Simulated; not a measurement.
Crystal: CsLiCr2Te2S3.

```
CELL_PARAMETERS angstrom
3.31929 1.91639 6.87982
-3.31929 1.91639 6.87982
0.00000 -3.83279 6.87982
ATOMIC_POSITIONS crystal
Cs 0.00000 0.00000 0.00000
Li 0.50000 0.50000 0.50000
Cr 0.79848 0.79848 0.79848
Cr 0.20152 0.20152 0.20152
Te 0.67990 0.67990 0.67990
Te 0.32010 0.32010 0.32010
S 0.13626 0.86374 0.50000
S 0.50000 0.13626 0.86374
S 0.86374 0.50000 0.13626
```

The cell was built by a generator and needn't be a form met in nature.

* Program: an electronic-structure code
* Task: relaxation of cell and atoms
* Functional: PBEsol
* Dispersion: D3(BJ)
* Potentials or basis: built-in PAW
* Cutoff: 420 eV (not typed: the program's choice for these potentials)
* k mesh: 4 × 4 × 4
* Occupations: fermi-dirac, width 0.05 eV
* Spin: collinear spin, ferromagnetic start
* Starting moments: [0.0, 0.0, 3.0, 3.0, 0.0, 0.0, 0.0, 0.0, 0.0] μB

At the start: volume 29.18 Å³/atom.

**Question.** Where does the relaxation end?

**Answer.** It ends after 14 steps and the volume is 24.80 Å³/atom (-15.0 %); space group R32 (No. 155, to 0.05 Å); moment 4.00 μB per cell.

Step by step:
| step | energy change (eV) | largest force (eV/Å) | volume (Å³) |
| --- | --- | --- | --- |
| 1 | 0.0000 | 0.2313 | 262.58 |
| 2 | -0.3780 | 0.2742 | 238.09 |
| 3 | -0.5038 | 0.0903 | 221.81 |
| 4 | -0.5082 | 0.0555 | 225.59 |
| 5 | -0.5101 | 0.0436 | 225.35 |
| 6 | -0.5188 | 0.0695 | 222.96 |
| 7 | -0.5190 | 0.0452 | 224.06 |
| 8 | -0.5203 | 0.0269 | 223.59 |
| 9 | -0.5205 | 0.0276 | 222.96 |
| 10 | -0.5208 | 0.0040 | 223.29 |
| 11 | -0.5208 | 0.0023 | 223.23 |
| 12 | -0.5174 | 0.0024 | 223.23 |
| 13 | -0.5175 | 0.0058 | 223.19 |
| 14 | -0.5175 | 0.0058 | 223.19 |

Final structure:
```yaml
crystal:
  lattice:
    - [3.23711, 1.86894, 6.14840]
    - [-3.23711, 1.86894, 6.14840]
    - [0.00000, -3.73789, 6.14840]
  atoms:
    - { symbol: Cs, position: [0.00000, 0.00000, 0.00000] }
    - { symbol: Li, position: [0.50000, 0.50000, 0.50000] }
    - { symbol: Cr, position: [0.79377, 0.79377, 0.79377] }
    - { symbol: Cr, position: [0.20623, 0.20623, 0.20623] }
    - { symbol: Te, position: [0.66353, 0.66353, 0.66353] }
    - { symbol: Te, position: [0.33647, 0.33647, 0.33647] }
    - { symbol: S, position: [0.13367, 0.86633, 0.50000] }
    - { symbol: S, position: [0.50000, 0.13367, 0.86633] }
    - { symbol: S, position: [0.86633, 0.50000, 0.13367] }
```

Caveat: the volume moved by over 15 %; the plane-wave basis is chosen anew once the cell has moved, so the energies of steps on either side of that aren't comparable; only a ferromagnetic start was run, and an antiferromagnetic order may lie lower in energy; pairwise dispersion overbinds metals, which lowers pressure and volume; the PAW data sets come from PBE, with cores solved anew for the run's functional, which leaves a small shift of forces and pressure.

Timing: a run of the PBEsol+D3(BJ) cell relaxation behind this (9 atoms in its input) took 58 s on 8 threads of Intel Xeon 6975P-C (Granite Rapids), with a peak memory of 1.3 GiB. Launch command: `dft run input.yaml --threads 8 --pin off --max-ram 20480MiB --backend cpu --events-out ev --progress --plain --runs-dir out`. The host was shared, so the time is rough. The program was a development build.
